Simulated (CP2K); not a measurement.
# PM3 run of C2H7NSi2 (SMILES CC1=N[SiH2][SiH2]1)

What is the energy change on altering one bond length of C2H7NSi2 at PM3? 

The results are computed with CP2K 2026.2.

3 further runs of the same task are left out: 1 that didn't finish, 2 set aside as unsound or not needed.

### Step 1. Starting point

C2H7NSi2 has 12 atoms, charge 0, and is taken as a singlet. As SMILES, `CC1=N[SiH2][SiH2]1`. Geometry: a rough force-field guess.

Bond lengths: C1–C2 1.480 Å, C2–N3 1.281 Å, N3–Si4 1.795 Å, C2–Si5 1.847 Å, Si4–Si5 2.256 Å, C1–H6 1.021 Å, C1–H7 1.107 Å, C1–H8 1.113 Å, Si4–H9 1.499 Å, Si4–H10 1.419 Å, Si5–H11 1.489 Å, Si5–H12 1.476 Å. Some angles: C1–C2–N3 124.9°, C1–C2–Si5 127.7°, N3–C2–Si5 107.2°, C2–N3–Si4 103.8°, N3–Si4–Si5 76.7°, C2–Si5–Si4 72.2°, C2–C1–H6 112.8°, C2–C1–H7 108.7°, C2–C1–H8 105.7°, N3–Si4–H9 105.8°.

### Step 2. Energy and forces at PM3

Contents of calc.inp:

```
&GLOBAL
  PROJECT_NAME calc
  RUN_TYPE ENERGY_FORCE
  PRINT_LEVEL MEDIUM
&END GLOBAL
&FORCE_EVAL
  METHOD QUICKSTEP
  &DFT
    &QS
      METHOD PM3
      EPS_DEFAULT 1.0E-10
      &SE
        &COULOMB
          CUTOFF [angstrom] 50
          RC_RANGE [angstrom] 0
        &END COULOMB
        &EXCHANGE
          CUTOFF [angstrom] 50
          RC_RANGE [angstrom] 0
        &END EXCHANGE
      &END SE
    &END QS
    &POISSON
      PERIODIC NONE
      POISSON_SOLVER ANALYTIC
    &END POISSON
    &SCF
      SCF_GUESS ATOMIC
      EPS_SCF 1.0E-07
      MAX_SCF 150
      &DIAGONALIZATION
        ALGORITHM STANDARD
      &END DIAGONALIZATION
      &MIXING
        METHOD DIRECT_P_MIXING
        ALPHA 0.4
      &END MIXING
    &END SCF
    &PRINT
      &MOMENTS
        PERIODIC F
        REFERENCE COM
        MAX_MOMENT 1
      &END MOMENTS
      &MO ON
        ENERGIES T
        OCCUPATION_NUMBERS T
        NDIGITS 6
        &EACH
          QS_SCF 0
        &END EACH
        ADD_LAST NUMERIC
      &END MO
      &HIRSHFELD OFF
      &END HIRSHFELD
    &END PRINT
  &END DFT
  &SUBSYS
    &CELL
      ABC 13 12.6 12.4
      PERIODIC NONE
    &END CELL
    &COORD
      C     -1.084400    -0.925800     1.336700
      C     -0.202300    -0.113500     0.468400
      N      0.660700     0.734300     0.888700
      Si     1.509900     1.256600    -0.604300
      Si    -0.038400    -0.195400    -1.369300
      H     -0.795300    -1.903100     1.389800
      H     -1.135400    -0.451100     2.334900
      H     -2.101600    -0.843100     0.893300
      H      1.179400     2.708800    -0.775800
      H      2.868100     0.847000    -0.590700
      H     -1.238700     0.327000    -2.077900
      H      0.454900    -1.496800    -1.859700
    &END COORD
    &TOPOLOGY
      &CENTER_COORDINATES
      &END CENTER_COORDINATES
    &END TOPOLOGY
  &END SUBSYS
  &PRINT
    &FORCES ON
    &END FORCES
  &END PRINT
&END FORCE_EVAL
```

On the command line:

```
$ OMP_NUM_THREADS=1 cp2k.psmp calc.inp > calc.out
```

Standard output:

```text
CP2K| version string:                                       CP2K version 2026.2
[...]
 GLOBAL| Method name                                                        CP2K
[...]
 GLOBAL| Run type                                                   ENERGY_FORCE
[...]
                             - Atoms:                                         12
[...]
                             - Spherical basis functions:                     27
[...]
 Number of electrons:                                                         28
[...]
     1 P_Mix/Diag. 0.40E+00    0.0     0.82305002       -17.1431748816 -1.71E+01
[...]
    24 DIIS/Diag.  0.35E-07    0.0     0.00000006       -23.9162296905  3.55E-14
  *** SCF run converged in    24 steps ***
  Core-core repulsion energy [eV]:                           1742.43299949473430
  Core Hamiltonian energy [eV]:                              -961.62140087757462
  Two-electron integral energy [eV]:                        -2863.21061025297558
  Electronic energy [eV]:                                   -2393.22670600406218
  Total energy [eV]:                                         -650.79370650932799
  Atomic reference energy [eV]:                               652.10037469621614
  Heat of formation [kcal/mol]:                                30.13248661154731
[...]
 SE_DIPOLE| Moment [Debye]          0.37672263       0.62773456       1.30298379
 SE_DIPOLE| Derivative [a.u.]       0.00000000       0.00000000       0.00000000
 ENERGY| Total FORCE_EVAL ( QS ) energy [hartree]            -23.916229690483981
 FORCES| Atomic forces [hartree/bohr]
 FORCES|   Atom     x               y               z               |f|
 FORCES|      1 -2.70184730E-02  7.23745884E-02 -6.41206905E-03   7.75189884E-02
 FORCES|      2 -1.80782208E-03 -1.47024980E-02  8.19850785E-03   1.69306586E-02
 FORCES|      3  4.81414709E-03  2.77878777E-03  1.45904341E-02   1.56134058E-02
 FORCES|      4  1.67757819E-03  2.96379825E-02  1.09242771E-02   3.16316946E-02
 FORCES|      5 -1.94876534E-02 -1.71323503E-02 -2.34885152E-02   3.49999487E-02
 FORCES|      6  1.68791493E-02 -5.38973841E-02  3.63771826E-03   5.65956419E-02
 FORCES|      7 -1.56161037E-03 -8.21896481E-03  1.24598109E-04   8.36693099E-03
 FORCES|      8  4.58650821E-03 -5.08920809E-03  5.01669414E-03   8.49136719E-03
 FORCES|      9  7.78247637E-03  2.73460691E-04 -4.54621622E-03   9.01719475E-03
 FORCES|     10  1.70662260E-02  6.89611915E-04 -2.93995318E-03   1.73313289E-02
 FORCES|     11  2.07704103E-04 -3.43209471E-03 -2.09319875E-03   4.02540633E-03
 FORCES|     12 -3.13823040E-03 -3.28193134E-03 -3.01227723E-03   5.44916300E-03
 FORCES| Sum    -2.15105711E-16  2.01227923E-16 -1.52655666E-16
[...]
```

Wall time 0.46 s (1 thread of Arm Neoverse N1, shared host); peak memory 0.14 GiB.

### Step 3. The distorted shape

Contents of molecule.inp:

```
&GLOBAL
 PROJECT molecule
 RUN_TYPE ENERGY_FORCE
 PRINT_LEVEL MEDIUM
&END GLOBAL
&FORCE_EVAL
 METHOD Quickstep
 &DFT
  CHARGE 0
  MULTIPLICITY 1
  # Quickstep
  &QS
   METHOD PM3
   EPS_DEFAULT 1.0E-10
   &SE
    &COULOMB
     CUTOFF [angstrom] 50
     RC_RANGE [angstrom] 0
    &END COULOMB
    &EXCHANGE
     CUTOFF [angstrom] 50
     RC_RANGE [angstrom] 0
    &END EXCHANGE
   &END SE
  &END QS
  # cluster boundary conditions
  &POISSON
   PERIODIC NONE
   POISSON_SOLVER ANALYTIC
  &END POISSON
  &SCF
   SCF_GUESS ATOMIC
   EPS_SCF 1.0E-07
   MAX_SCF 150
   &DIAGONALIZATION
    ALGORITHM STANDARD
   &END DIAGONALIZATION
   &MIXING
    METHOD DIRECT_P_MIXING
    ALPHA 0.4
   &END MIXING
  &END SCF
  # extra output
  &PRINT
   &MOMENTS
    PERIODIC F
    REFERENCE COM
    MAX_MOMENT 1
   &END MOMENTS
   &MO ON
    ENERGIES T
    OCCUPATION_NUMBERS T
    NDIGITS 6
    &EACH
     QS_SCF 0
    &END EACH
    ADD_LAST NUMERIC
   &END MO
   &HIRSHFELD OFF
   &END HIRSHFELD
  &END PRINT
 &END DFT
 &SUBSYS
  &CELL
   ABC [angstrom] 13 12.6 12.3
   PERIODIC NONE
  &END CELL
  &COORD
   C     -1.089498    -0.878351     1.436476
   C     -0.207398    -0.066051     0.568176
   N      0.655602     0.781749     0.988476
   Si     1.504802     1.304049    -0.504524
   Si    -0.043498    -0.147951    -1.269524
   H     -0.800398    -1.855651     1.489576
   H     -1.135400    -0.451100     2.334900
   H     -2.106698    -0.795651     0.993076
   H      1.174302     2.756249    -0.676024
   H      2.863002     0.894449    -0.490924
   H     -1.243798     0.374449    -1.978124
   H      0.449802    -1.449351    -1.759924
  &END COORD
  &TOPOLOGY
   &CENTER_COORDINATES
   &END CENTER_COORDINATES
  &END TOPOLOGY
 &END SUBSYS
 &PRINT
  &FORCES ON
  &END FORCES
 &END PRINT
&END FORCE_EVAL
```

On the command line:

```
$ OMP_NUM_THREADS=1 cp2k.psmp -i molecule.inp > molecule.out 2>&1
```

Standard output:

```text
CP2K| version string:                                       CP2K version 2026.2
[...]
 GLOBAL| Method name                                                        CP2K
[...]
 GLOBAL| Run type                                                   ENERGY_FORCE
[...]
                             - Atoms:                                         12
[...]
                             - Spherical basis functions:                     27
[...]
 Number of electrons:                                                         28
[...]
     1 P_Mix/Diag. 0.40E+00    0.0     0.82331064       -17.0965448191 -1.71E+01
[...]
    24 DIIS/Diag.  0.35E-07    0.0     0.00000007       -23.9081184613 -2.13E-14
  *** SCF run converged in    24 steps ***
  Core-core repulsion energy [eV]:                           1747.69322986452062
  Core Hamiltonian energy [eV]:                              -962.11261742713577
  Two-electron integral energy [eV]:                        -2872.30720235412673
  Electronic energy [eV]:                                   -2398.26621860419891
  Total energy [eV]:                                         -650.57298873967841
  Atomic reference energy [eV]:                               652.10037469621614
  Heat of formation [kcal/mol]:                                35.22235969917031
[...]
 SE_DIPOLE| Moment [Debye]          0.36737012       0.63260937       1.32827647
 SE_DIPOLE| Derivative [a.u.]       0.00000000       0.00000000       0.00000000
 ENERGY| Total FORCE_EVAL ( QS ) energy [hartree]            -23.908118461345005
 FORCES| Atomic forces [hartree/bohr]
 FORCES|   Atom     x               y               z               |f|
 FORCES|      1 -2.37546715E-02  3.71681223E-02 -7.96590423E-02   9.10566678E-02
 FORCES|      2 -8.16003876E-04 -1.42241957E-02  6.20865949E-03   1.55415912E-02
 FORCES|      3  5.17765098E-03  3.02934709E-03  1.44578486E-02   1.56529358E-02
 FORCES|      4  1.67165780E-03  2.96604719E-02  1.08956881E-02   3.16425987E-02
 FORCES|      5 -1.94723412E-02 -1.71138344E-02 -2.35123568E-02   3.49983760E-02
 FORCES|      6  1.78845396E-02 -5.85176190E-02  1.57185147E-04   6.11898129E-02
 FORCES|      7 -4.64561264E-03  3.20789041E-02  8.32813959E-02   8.93668211E-02
 FORCES|      8  2.03251441E-03 -6.33255143E-03  7.45063299E-04   6.69234202E-03
 FORCES|      9  7.78570682E-03  2.72278938E-04 -4.53915676E-03   9.01639122E-03
 FORCES|     10  1.70620863E-02  6.90002217E-04 -2.92743315E-03   1.73251482E-02
 FORCES|     11  2.08243082E-04 -3.42896097E-03 -2.09522352E-03   4.02381661E-03
 FORCES|     12 -3.13376976E-03 -3.28196496E-03 -3.01262795E-03   5.44680953E-03
 FORCES| Sum    -1.17961196E-16  7.00828284E-16  1.66533454E-16
[...]
```

Run time: 0.46 s. Hardware: 1 thread of Arm Neoverse N1, shared host; peak memory 0.14 GiB.

### Step 4. Results

At PM3:

| quantity | value |
| --- | --- |
| first shape: total energy | -23.91623 Eh |
| first shape: dipole moment | 1.49 D |
| first shape: HOMO energy | -8.76 eV |
| first shape: heat of formation at this unrelaxed shape | 30.1 kcal/mol |
| first shape: largest force on an atom | 3.986 eV/Å |
| distorted shape: total energy | -23.90812 Eh |
| distorted shape: dipole moment | 1.52 D |
| distorted shape: HOMO energy | -8.76 eV |
| distorted shape: heat of formation at this unrelaxed shape | 35.2 kcal/mol |
| distorted shape: largest force on an atom | 4.682 eV/Å |
| energy change with the C1–H7 bond shortened from 1.107 to 0.996 Å | 0.221 eV |

With the C1–H7 bond shortened from 1.107 to 0.996 Å the energy rises by 0.22 eV (5.1 kcal/mol). The first shape isn't relaxed at this level, so the change isn't measured from a minimum. The largest force (first shape) is 3.99 eV/Å: the shape isn't a stationary point for this species at this level.
